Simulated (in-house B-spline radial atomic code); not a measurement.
**Cm⁶⁺: excited configurations**

Wanted: excitation energies of Cm⁶⁺ as differences of total energies (ΔSCF).

Method: Dirac-Hartree-Fock, average of configuration, Fermi nucleus, basis-set limit. Code: in-house B-spline radial atomic code version 1.

**1. The system**

| Item | Value |
| --- | --- |
| element | curium (Z = 96) |
| charge | +6 |
| electrons | 90 |
| configuration | [Rn] 5f4 |
| Hamiltonian | Dirac-Coulomb |
| nucleus | Fermi, rms radius 5.815 fm |

The outer shells:

[Rn] 5f4
```
[Rn] core
5f [↑ ][↑ ][↑ ][↑ ][  ][  ][  ]
```

The boxes draw the filling by Hund's rule, which heavy ions in jj coupling don't follow; these runs average over all states of the configuration.

Settings, as recorded:

```ini
Z = 96
electrons = 90.0
configuration = [Rn] 5f4
hamiltonian = dirac
method = hf
spin_polarised = False
nucleus = fermi
rms_radius = 5.815319278795736
mass_number = 247
atomic_mass = 247.070352678
speed_of_light = 137.035999084
```

This reference run was done before. Its total energy is -31317.513317 hartree, and its levels are (the highest eight at most):

| orbital | occupation | energy (eV) | <r> (bohr) |
| --- | --- | --- | --- |
| 5p3/2 | 4 | -338.45 | 0.7113 |
| 5d3/2 | 4 | -222.87 | 0.7828 |
| 5d5/2 | 6 | -211.23 | 0.8084 |
| 6s1/2 | 2 | -138.79 | 1.301 |
| 6p1/2 | 2 | -111.65 | 1.400 |
| 6p3/2 | 4 | -95.590 | 1.569 |
| 5f5/2 | 1.71429 | -89.882 | 1.052 |
| 5f7/2 | 2.28571 | -88.265 | 1.070 |

**2. Run with [Rn] 5f3 9f1**

Settings: those of step 1 with these lines changed.

```diff
@@ -2,3 +2,3 @@
 electrons = 90.0
-configuration = [Rn] 5f4
+configuration = [Rn] 5f3 9f1
 hamiltonian = dirac
```

From the run's result record (rounded, not every field):

```text
{
  "status": "converged",
  "scf [iteration, energy, orbital gradient]": [
    [1, -31297.8396395, 2.1],
    [2, -31312.6343955, 0.347],
    [3, -31314.5641497, 0.113],
    [4, -31314.7521798, 0.0419],
    [5, -31314.7785209, 0.0125],
    [6, -31314.7804919, 0.00264],
    [7, -31314.7806119, 0.000186],
    [8, -31314.7806129, 4.16e-05],
    [9, -31314.780613, 2.51e-06],
    [10, -31314.780613, 4.69e-07]
  ],
  "energy [hartree]": {"total": -31314.780613, "kinetic": 39208.8588631, "nuclear": -81301.5997768, "coulomb": 11276.6711013, "exact_exchange": -498.710800538},
  "breit [hartree]": {"gaunt": 49.16728, "retardation": -5.159605, "frequency_dependence": -1.238374},
  "qed [hartree]": {"self_energy": 40.8774, "uehling": -10.90255, "wichmann_kroll": 0.6081786},
  "recoil [hartree]": 0.03869989,
  "total_with_corrections [hartree]": -31241.3895901,
  "orbitals [hartree, bohr; first row names the columns]": [
    ["name", "occ", "eps", "<r>"],
    ["1s1/2", 2.0, -4751.7794, 0.012807],
    ["2s1/2", 2.0, -912.43111, 0.052884],
    ["2p1/2", 2.0, -880.33838, 0.042608],
    ["2p3/2", 4.0, -706.00286, 0.053361],
    ["3s1/2", 2.0, -239.61912, 0.13784],
    ["3p1/2", 2.0, -225.00362, 0.12928],
    ["3p3/2", 4.0, -183.99625, 0.14848],
    ["3d3/2", 4.0, -161.21315, 0.12791],
    ["3d5/2", 6.0, -153.16092, 0.13351],
    ["4s1/2", 2.0, -67.133199, 0.29839],
    ["4p1/2", 2.0, -60.410863, 0.29615],
    ["4p3/2", 4.0, -49.35104, 0.33229],
    ["4d3/2", 4.0, -38.689575, 0.32756],
    ["4d5/2", 6.0, -36.6732, 0.33832],
    ["5s1/2", 2.0, -18.648141, 0.61518],
    ["5p1/2", 2.0, -15.845547, 0.6361],
    ["5p3/2", 4.0, -13.076069, 0.70928],
    ["4f5/2", 6.0, -22.613845, 0.32422],
    ["4f7/2", 8.0, -22.076801, 0.32943],
    ["5d3/2", 4.0, -8.8037707, 0.77859],
    ["5d5/2", 6.0, -8.3718933, 0.80353],
    ["6s1/2", 2.0, -5.6223038, 1.2801],
    ["6p1/2", 2.0, -4.5967261, 1.3712],
    ["6p3/2", 4.0, -3.9713094, 1.5288],
    ["5f5/2", 1.2857, -3.8855571, 1.0237],
    ["5f7/2", 1.7143, -3.8229415, 1.0398],
    ["9f5/2", 0.42857, -0.46512462, 10.49],
    ["9f7/2", 0.57143, -0.46380957, 10.524]
  ],
  "sum_r [bohr^k]": {"-1": 847.0982, "1": 51.61123, "2": 161.4042},
  "energy_minus_base [hartree]": 2.73270448,
  "energy_minus_base_with_corrections [hartree]": 2.73938502
}
```

It took 2 s on 1 thread, shared host.

energy_minus_base is the energy less that of the reference run.

**3. Run with [Xe] 4f14 5d10 5f4 6s2 6p5 9f1**

Settings: those of step 2 with these lines changed.

```diff
@@ -2,3 +2,3 @@
 electrons = 90.0
-configuration = [Rn] 5f3 9f1
+configuration = [Xe] 4f14 5d10 5f4 6s2 6p5 9f1
 hamiltonian = dirac
```

From the record:

```text
{
  "status": "converged",
  "scf [iteration, energy, orbital gradient]": [
    [1, -31296.073759, 2.1],
    [2, -31311.4990505, 0.416],
    [3, -31314.0250587, 0.121],
    [4, -31314.2563048, 0.0425],
    [5, -31314.2864801, 0.015],
    [6, -31314.2890794, 0.00309],
    [7, -31314.2892345, 0.000295],
    [8, -31314.2892366, 4.66e-05],
    [9, -31314.2892366, 3.25e-06],
    [10, -31314.2892366, 6.79e-07]
  ],
  "energy [hartree]": {"total": -31314.2892366, "kinetic": 39206.9984063, "nuclear": -81313.3757081, "coulomb": 11290.4942648, "exact_exchange": -498.406199656},
  "breit [hartree]": {"gaunt": 49.15513, "retardation": -5.157858, "frequency_dependence": -1.237805},
  "qed [hartree]": {"self_energy": 40.87508, "uehling": -10.90223, "wichmann_kroll": 0.608158},
  "recoil [hartree]": 0.03869538,
  "total_with_corrections [hartree]": -31240.9100664,
  "orbitals [hartree, bohr; first row names the columns]": [
    ["name", "occ", "eps", "<r>"],
    ["1s1/2", 2.0, -4751.6467, 0.012807],
    ["2s1/2", 2.0, -912.26885, 0.052883],
    ["2p1/2", 2.0, -880.18142, 0.042607],
    ["2p3/2", 4.0, -705.83951, 0.05336],
    ["3s1/2", 2.0, -239.43154, 0.13784],
    ["3p1/2", 2.0, -224.81707, 0.12928],
    ["3p3/2", 4.0, -183.80852, 0.14848],
    ["3d3/2", 4.0, -161.02954, 0.12791],
    ["3d5/2", 6.0, -152.97636, 0.13351],
    ["4s1/2", 2.0, -66.948699, 0.29841],
    ["4p1/2", 2.0, -60.22599, 0.29619],
    ["4p3/2", 4.0, -49.168143, 0.33233],
    ["4d3/2", 4.0, -38.509065, 0.32759],
    ["4d5/2", 6.0, -36.493029, 0.33835],
    ["5s1/2", 2.0, -18.476288, 0.61601],
    ["5p1/2", 2.0, -15.678989, 0.63782],
    ["5p3/2", 4.0, -12.920833, 0.712],
    ["4f5/2", 6.0, -22.435535, 0.32426],
    ["4f7/2", 8.0, -21.898667, 0.32947],
    ["5d3/2", 4.0, -8.6724033, 0.78109],
    ["5d5/2", 6.0, -8.2448243, 0.80654],
    ["5f5/2", 1.7143, -3.7683316, 1.0373],
    ["5f7/2", 2.2857, -3.7086161, 1.0541],
    ["6s1/2", 2.0, -5.4952667, 1.2871],
    ["6p1/2", 1.6667, -4.520015, 1.3814],
    ["6p3/2", 3.3333, -3.9140987, 1.541],
    ["9f5/2", 0.42857, -0.46327444, 10.533],
    ["9f7/2", 0.57143, -0.46191397, 10.569]
  ],
  "sum_r [bohr^k]": {"-1": 847.2209, "1": 51.38474, "2": 161.7209},
  "energy_minus_base [hartree]": 3.2240808,
  "energy_minus_base_with_corrections [hartree]": 3.2189087
}
```

Wall time 2.1 s (1 thread, shared host).

Radial density 4πr²n(r) and radial functions P(r) = rR(r):

| r (bohr) | 4πr²n | 5f7/2 | 6p3/2 | 9f7/2 |
| --- | --- | --- | --- | --- |
| 0.00211 | 68.34 | 0.0000 | 0.0063 | 0.0000 |
| 0.00353 | 108.7 | 0.0000 | 0.0154 | 0.0000 |
| 0.00590 | 144.7 | 0.0000 | 0.0359 | 0.0000 |
| 0.00986 | 149.9 | 0.0002 | 0.0767 | 0.0000 |
| 0.0165 | 133.0 | 0.0010 | 0.1413 | 0.0001 |
| 0.0276 | 163.2 | 0.0060 | 0.1937 | 0.0009 |
| 0.0462 | 182.2 | 0.0308 | 0.1163 | 0.0045 |
| 0.0772 | 155.5 | 0.1246 | -0.1576 | 0.0181 |
| 0.129 | 173.8 | 0.3517 | -0.2154 | 0.0508 |
| 0.216 | 120.1 | 0.5557 | 0.2906 | 0.0786 |
| 0.361 | 99.10 | 0.1800 | 0.0674 | 0.0189 |
| 0.604 | 44.66 | -0.7492 | -0.5453 | -0.1112 |
| 1.01 | 20.99 | -1.0393 | 0.5032 | -0.0782 |
| 1.69 | 6.088 | -0.4887 | 0.8996 | 0.1684 |
| 2.83 | 0.1869 | -0.0690 | 0.1979 | 0.0505 |
| 4.73 | 0.02731 | -0.0017 | 0.0043 | -0.1674 |
| 7.91 | 0.03600 | 0.0004 | 0.0000 | 0.1923 |
| 13.2 | 0.1309 | -0.0007 | 0.0000 | -0.3628 |
| 22.1 | 5.794e-05 | 0.0000 | 0.0000 | -0.0077 |
| 37.0 | 1.209e-11 | 0.0000 | 0.0000 | 0.0000 |

Clear maxima of the radial density (full grid of the record): 0.0076, 0.036, 0.100, 0.28, 6.1, 13 bohr.

**4. Run with [Rn] 5f3 8d1**

Settings: those of step 3 with these lines changed.

```diff
@@ -2,3 +2,3 @@
 electrons = 90.0
-configuration = [Xe] 4f14 5d10 5f4 6s2 6p5 9f1
+configuration = [Rn] 5f3 8d1
 hamiltonian = dirac
```

From the record:

```text
{
  "status": "converged",
  "scf [iteration, energy, orbital gradient]": [
    [1, -31298.228875, 2.1],
    [2, -31312.8122434, 0.353],
    [3, -31314.9393525, 0.112],
    [4, -31315.138588, 0.0408],
    [5, -31315.1635474, 0.013],
    [6, -31315.1660267, 0.00272],
    [7, -31315.1661962, 0.000218],
    [8, -31315.1661971, 5.12e-05],
    [9, -31315.1661972, 1.37e-06],
    [10, -31315.1661972, 1.6e-07]
  ],
  "energy [hartree]": {"total": -31315.1661972, "kinetic": 39209.2430495, "nuclear": -81309.6823681, "coulomb": 11283.9972496, "exact_exchange": -498.724128191},
  "breit [hartree]": {"gaunt": 49.16753, "retardation": -5.159649, "frequency_dependence": -1.238372},
  "qed [hartree]": {"self_energy": 40.87737, "uehling": -10.90254, "wichmann_kroll": 0.608178},
  "recoil [hartree]": 0.03870057,
  "total_with_corrections [hartree]": -31241.7749868,
  "orbitals [hartree, bohr; first row names the columns]": [
    ["name", "occ", "eps", "<r>"],
    ["1s1/2", 2.0, -4751.6951, 0.012807],
    ["2s1/2", 2.0, -912.34701, 0.052884],
    ["2p1/2", 2.0, -880.25418, 0.042608],
    ["2p3/2", 4.0, -705.9188, 0.053361],
    ["3s1/2", 2.0, -239.5361, 0.13784],
    ["3p1/2", 2.0, -224.92052, 0.12928],
    ["3p3/2", 4.0, -183.91328, 0.14848],
    ["3d3/2", 4.0, -161.13004, 0.12791],
    ["3d5/2", 6.0, -153.07786, 0.13352],
    ["4s1/2", 2.0, -67.050648, 0.29839],
    ["4p1/2", 2.0, -60.328334, 0.29615],
    ["4p3/2", 4.0, -49.268545, 0.33229],
    ["4d3/2", 4.0, -38.60717, 0.32756],
    ["4d5/2", 6.0, -36.590815, 0.33832],
    ["5s1/2", 2.0, -18.566429, 0.61518],
    ["5p1/2", 2.0, -15.763909, 0.6361],
    ["5p3/2", 4.0, -12.994481, 0.7093],
    ["4f5/2", 6.0, -22.531301, 0.32422],
    ["4f7/2", 8.0, -21.994263, 0.32943],
    ["5d3/2", 4.0, -8.7223333, 0.77863],
    ["5d5/2", 6.0, -8.2905091, 0.80358],
    ["6s1/2", 2.0, -5.5431111, 1.2805],
    ["6p1/2", 2.0, -4.5182922, 1.3716],
    ["6p3/2", 4.0, -3.8935765, 1.5294],
    ["5f5/2", 1.2857, -3.8044429, 1.0247],
    ["5f7/2", 1.7143, -3.7418833, 1.0409],
    ["8d3/2", 0.4, -0.85688316, 5.8168],
    ["8d5/2", 0.6, -0.84529222, 5.9017]
  ],
  "sum_r [bohr^k]": {"-1": 847.1824, "1": 46.9773, "2": 75.71216},
  "energy_minus_base [hartree]": 2.34712028,
  "energy_minus_base_with_corrections [hartree]": 2.35398829
}
```

Wall time 1.9 s (1 thread, shared host).

**5. [Xe] 4f14 5d9 5f4 6s2 6p6 8s1**

Settings: those of step 4 with these lines changed.

```diff
@@ -2,3 +2,3 @@
 electrons = 90.0
-configuration = [Rn] 5f3 8d1
+configuration = [Xe] 4f14 5d9 5f4 6s2 6p6 8s1
 hamiltonian = dirac
```

From the record:

```text
{
  "status": "converged",
  "scf [iteration, energy, orbital gradient]": [
    [1, -31290.7027972, 2.1],
    [2, -31307.6236945, 0.437],
    [3, -31310.641955, 0.14],
    [4, -31310.9187374, 0.0484],
    [5, -31310.9519692, 0.0137],
    [6, -31310.9555996, 0.00348],
    [7, -31310.9558695, 0.000264],
    [8, -31310.955871, 6.68e-05],
    [9, -31310.955871, 1.78e-06],
    [10, -31310.955871, 2.25e-07]
  ],
  "energy [hartree]": {"total": -31310.955871, "kinetic": 39205.2288508, "nuclear": -81294.9414233, "coulomb": 11276.189202, "exact_exchange": -497.432500669},
  "breit [hartree]": {"gaunt": 49.15756, "retardation": -5.158047, "frequency_dependence": -1.238386},
  "qed [hartree]": {"self_energy": 40.87935, "uehling": -10.90316, "wichmann_kroll": 0.6082115},
  "recoil [hartree]": 0.03870129,
  "total_with_corrections [hartree]": -31237.5716457,
  "orbitals [hartree, bohr; first row names the columns]": [
    ["name", "occ", "eps", "<r>"],
    ["1s1/2", 2.0, -4751.8581, 0.012807],
    ["2s1/2", 2.0, -912.49952, 0.052883],
    ["2p1/2", 2.0, -880.41043, 0.042607],
    ["2p3/2", 4.0, -706.06962, 0.05336],
    ["3s1/2", 2.0, -239.64639, 0.13784],
    ["3p1/2", 2.0, -225.03366, 0.12927],
    ["3p3/2", 4.0, -184.02153, 0.14847],
    ["3d3/2", 4.0, -161.24368, 0.1279],
    ["3d5/2", 6.0, -153.18964, 0.13351],
    ["4s1/2", 2.0, -67.144114, 0.29837],
    ["4p1/2", 2.0, -60.420164, 0.29614],
    ["4p3/2", 4.0, -49.359745, 0.33225],
    ["4d3/2", 4.0, -38.69378, 0.32785],
    ["4d5/2", 6.0, -36.676929, 0.33863],
    ["5s1/2", 2.0, -18.600958, 0.61414],
    ["5p1/2", 2.0, -15.781679, 0.63489],
    ["5p3/2", 4.0, -12.998286, 0.70787],
    ["4f5/2", 6.0, -22.624862, 0.32404],
    ["4f7/2", 8.0, -22.087592, 0.32924],
    ["5d3/2", 3.6, -8.764864, 0.77603],
    ["5d5/2", 5.4, -8.3311347, 0.80063],
    ["5f5/2", 1.7143, -3.7860486, 1.0178],
    ["5f7/2", 2.2857, -3.7212735, 1.0338],
    ["6s1/2", 2.0, -5.5177564, 1.2756],
    ["6p1/2", 2.0, -4.4862284, 1.3669],
    ["6p3/2", 4.0, -3.8556027, 1.5249],
    ["8s1/2", 1.0, -1.2450894, 4.3026]
  ],
  "sum_r [bohr^k]": {"-1": 847.0289, "1": 45.55198, "2": 58.14501},
  "energy_minus_base [hartree]": 6.5574464,
  "energy_minus_base_with_corrections [hartree]": 6.55732937
}
```

Run time: 1.8 s. Hardware: 1 thread, shared host.

**6. [Xe] 4f14 5d9 5f4 6s2 6p6 9d1**

Settings: those of step 5 with these lines changed.

```diff
@@ -2,3 +2,3 @@
 electrons = 90.0
-configuration = [Xe] 4f14 5d9 5f4 6s2 6p6 8s1
+configuration = [Xe] 4f14 5d9 5f4 6s2 6p6 9d1
 hamiltonian = dirac
```

From the record:

```text
{
  "status": "converged",
  "scf [iteration, energy, orbital gradient]": [
    [1, -31289.9403505, 2.1],
    [2, -31307.0645514, 0.411],
    [3, -31310.0029402, 0.132],
    [4, -31310.2754648, 0.0488],
    [5, -31310.3086605, 0.0139],
    [6, -31310.3122013, 0.00351],
    [7, -31310.3124701, 0.000271],
    [8, -31310.3124716, 7.47e-05],
    [9, -31310.3124717, 1.94e-06],
    [10, -31310.3124717, 2.71e-07]
  ],
  "energy [hartree]": {"total": -31310.3124717, "kinetic": 39204.3300348, "nuclear": -81282.7304885, "coulomb": 11265.5026055, "exact_exchange": -497.414623498},
  "breit [hartree]": {"gaunt": 49.15696, "retardation": -5.157993, "frequency_dependence": -1.238424},
  "qed [hartree]": {"self_energy": 40.87827, "uehling": -10.90286, "wichmann_kroll": 0.6081956},
  "recoil [hartree]": 0.03870089,
  "total_with_corrections [hartree]": -31236.9296243,
  "orbitals [hartree, bohr; first row names the columns]": [
    ["name", "occ", "eps", "<r>"],
    ["1s1/2", 2.0, -4751.9814, 0.012807],
    ["2s1/2", 2.0, -912.62087, 0.052883],
    ["2p1/2", 2.0, -880.53241, 0.042607],
    ["2p3/2", 4.0, -706.19135, 0.05336],
    ["3s1/2", 2.0, -239.76709, 0.13784],
    ["3p1/2", 2.0, -225.15484, 0.12927],
    ["3p3/2", 4.0, -184.14269, 0.14847],
    ["3d3/2", 4.0, -161.36495, 0.1279],
    ["3d5/2", 6.0, -153.3109, 0.13351],
    ["4s1/2", 2.0, -67.264271, 0.29837],
    ["4p1/2", 2.0, -60.540948, 0.29614],
    ["4p3/2", 4.0, -49.480419, 0.33225],
    ["4d3/2", 4.0, -38.814622, 0.32784],
    ["4d5/2", 6.0, -36.797745, 0.33863],
    ["5s1/2", 2.0, -18.719625, 0.61416],
    ["5p1/2", 2.0, -15.90131, 0.63485],
    ["5p3/2", 4.0, -13.117499, 0.70779],
    ["4f5/2", 6.0, -22.745689, 0.32403],
    ["4f7/2", 8.0, -22.208412, 0.32923],
    ["5d3/2", 3.6, -8.8839015, 0.7759],
    ["5d5/2", 5.4, -8.450029, 0.80049],
    ["5f5/2", 1.7143, -3.9037859, 1.017],
    ["5f7/2", 2.2857, -3.8389092, 1.0329],
    ["6s1/2", 2.0, -5.6312697, 1.2756],
    ["6p1/2", 2.0, -4.6009853, 1.3656],
    ["6p3/2", 4.0, -3.9686721, 1.5226],
    ["9d3/2", 0.4, -0.60554578, 8.3403],
    ["9d5/2", 0.6, -0.59866771, 8.4405]
  ],
  "sum_r [bohr^k]": {"-1": 846.9017, "1": 49.63251, "2": 116.2822},
  "energy_minus_base [hartree]": 7.20084578,
  "energy_minus_base_with_corrections [hartree]": 7.19935081
}
```

It took 2.1 s on 1 thread, shared host.

**7. [Xe] 4f13 5d10 5f5 6s2 6p6**

Settings: those of step 6 with these lines changed.

```diff
@@ -2,3 +2,3 @@
 electrons = 90.0
-configuration = [Xe] 4f14 5d9 5f4 6s2 6p6 9d1
+configuration = [Xe] 4f13 5d10 5f5 6s2 6p6
 hamiltonian = dirac
```

From the record:

```text
{
  "status": "converged",
  "scf [iteration, energy, orbital gradient]": [
    [1, -31276.6073176, 2.1],
    [2, -31294.1663502, 0.516],
    [3, -31299.2790023, 0.15],
    [4, -31299.668637, 0.0531],
    [5, -31299.7068314, 0.0174],
    [6, -31299.7121087, 0.00465],
    [7, -31299.7126774, 0.00038],
    [8, -31299.7126808, 0.00011],
    [9, -31299.7126811, 3.2e-06],
    [10, -31299.7126811, 4.45e-07]
  ],
  "energy [hartree]": {"total": -31299.712681, "kinetic": 39196.0460885, "nuclear": -81268.9180183, "coulomb": 11269.1432224, "exact_exchange": -495.983973625},
  "breit [hartree]": {"gaunt": 49.16518, "retardation": -5.160657, "frequency_dependence": -1.238978},
  "qed [hartree]": {"self_energy": 40.8827, "uehling": -10.90355, "wichmann_kroll": 0.6082341},
  "recoil [hartree]": 0.03870882,
  "total_with_corrections [hartree]": -31226.3210415,
  "orbitals [hartree, bohr; first row names the columns]": [
    ["name", "occ", "eps", "<r>"],
    ["1s1/2", 2.0, -4752.1388, 0.012807],
    ["2s1/2", 2.0, -912.84262, 0.052885],
    ["2p1/2", 2.0, -880.73752, 0.042609],
    ["2p3/2", 4.0, -706.41578, 0.053363],
    ["3s1/2", 2.0, -240.07766, 0.13783],
    ["3p1/2", 2.0, -225.45867, 0.12926],
    ["3p3/2", 4.0, -184.44378, 0.14845],
    ["3d3/2", 4.0, -161.65877, 0.12788],
    ["3d5/2", 6.0, -153.60674, 0.13348],
    ["4s1/2", 2.0, -67.348732, 0.2977],
    ["4p1/2", 2.0, -60.620913, 0.29536],
    ["4p3/2", 4.0, -49.482859, 0.33115],
    ["4d3/2", 4.0, -38.809726, 0.32606],
    ["4d5/2", 6.0, -36.772634, 0.33667],
    ["5s1/2", 2.0, -18.352492, 0.61116],
    ["5p1/2", 2.0, -15.537632, 0.63148],
    ["5p3/2", 4.0, -12.711605, 0.70426],
    ["4f5/2", 5.5714, -22.819494, 0.32122],
    ["4f7/2", 7.4286, -22.274165, 0.32629],
    ["5d3/2", 4.0, -8.427816, 0.77212],
    ["5d5/2", 6.0, -7.9845754, 0.79719],
    ["5f5/2", 2.1429, -3.4206752, 1.0232],
    ["5f7/2", 2.8571, -3.3557139, 1.0408],
    ["6s1/2", 2.0, -5.1601625, 1.2887],
    ["6p1/2", 2.0, -4.1515779, 1.3859],
    ["6p3/2", 4.0, -3.5486529, 1.5546]
  ],
  "sum_r [bohr^k]": {"-1": 846.7578, "1": 42.82691, "2": 40.0754},
  "energy_minus_base [hartree]": 17.8006364,
  "energy_minus_base_with_corrections [hartree]": 17.8079336
}
```

It took 1.6 s on 1 thread, shared host.

**8. The excitation energies**

| net move | configuration | energy above the reference (eV) | with Breit, QED, recoil (eV) | largest <r> (bohr) |
| --- | --- | --- | --- | --- |
| 5f → 8d | [Rn] 5f3 8d1 | 63.868 | 64.055 | 5.90 |
| 5f → 9f | [Rn] 5f3 9f1 | 74.361 | 74.542 | 10.5 |
| 6p → 9f | [Xe] 4f14 5d10 5f4 6s2 6p5 9f1 | 87.732 | 87.591 | 10.6 |
| 5d → 8s | [Xe] 4f14 5d9 5f4 6s2 6p6 8s1 | 178.44 | 178.43 | 4.30 |
| 5d → 9d | [Xe] 4f14 5d9 5f4 6s2 6p6 9d1 | 195.94 | 195.90 | 8.44 |
| 4f → 5f | [Xe] 4f13 5d10 5f5 6s2 6p6 | 484.38 | 484.58 | 1.55 |

Quantum defects of the promoted electron, δ = n − ζ/√(−2ε) with ζ = 7 and ε its orbital energy in hartree:

| promotion | δ |
| --- | --- |
| 5f → 8d | 2.631 |
| 5f → 9f | 1.736 |
| 6p → 9f | 1.722 |
| 5d → 8s | 3.564 |
| 5d → 9d | 2.617 |

At the bottom stands 5f → 8d (63.868 eV), at the top 4f → 5f (484.38 eV). 3 of them lie more than 2 % above the ionisation threshold that Koopmans' theorem gives (88.265 eV), where such states can decay by emitting an electron. Two partly filled shells share a symmetry and can mix in the average, which may lower the energy, for: 5f → 9f; 6p → 9f; 5d → 9d; 4f → 5f. These are averages over configurations, without correlation, not spectroscopic levels.
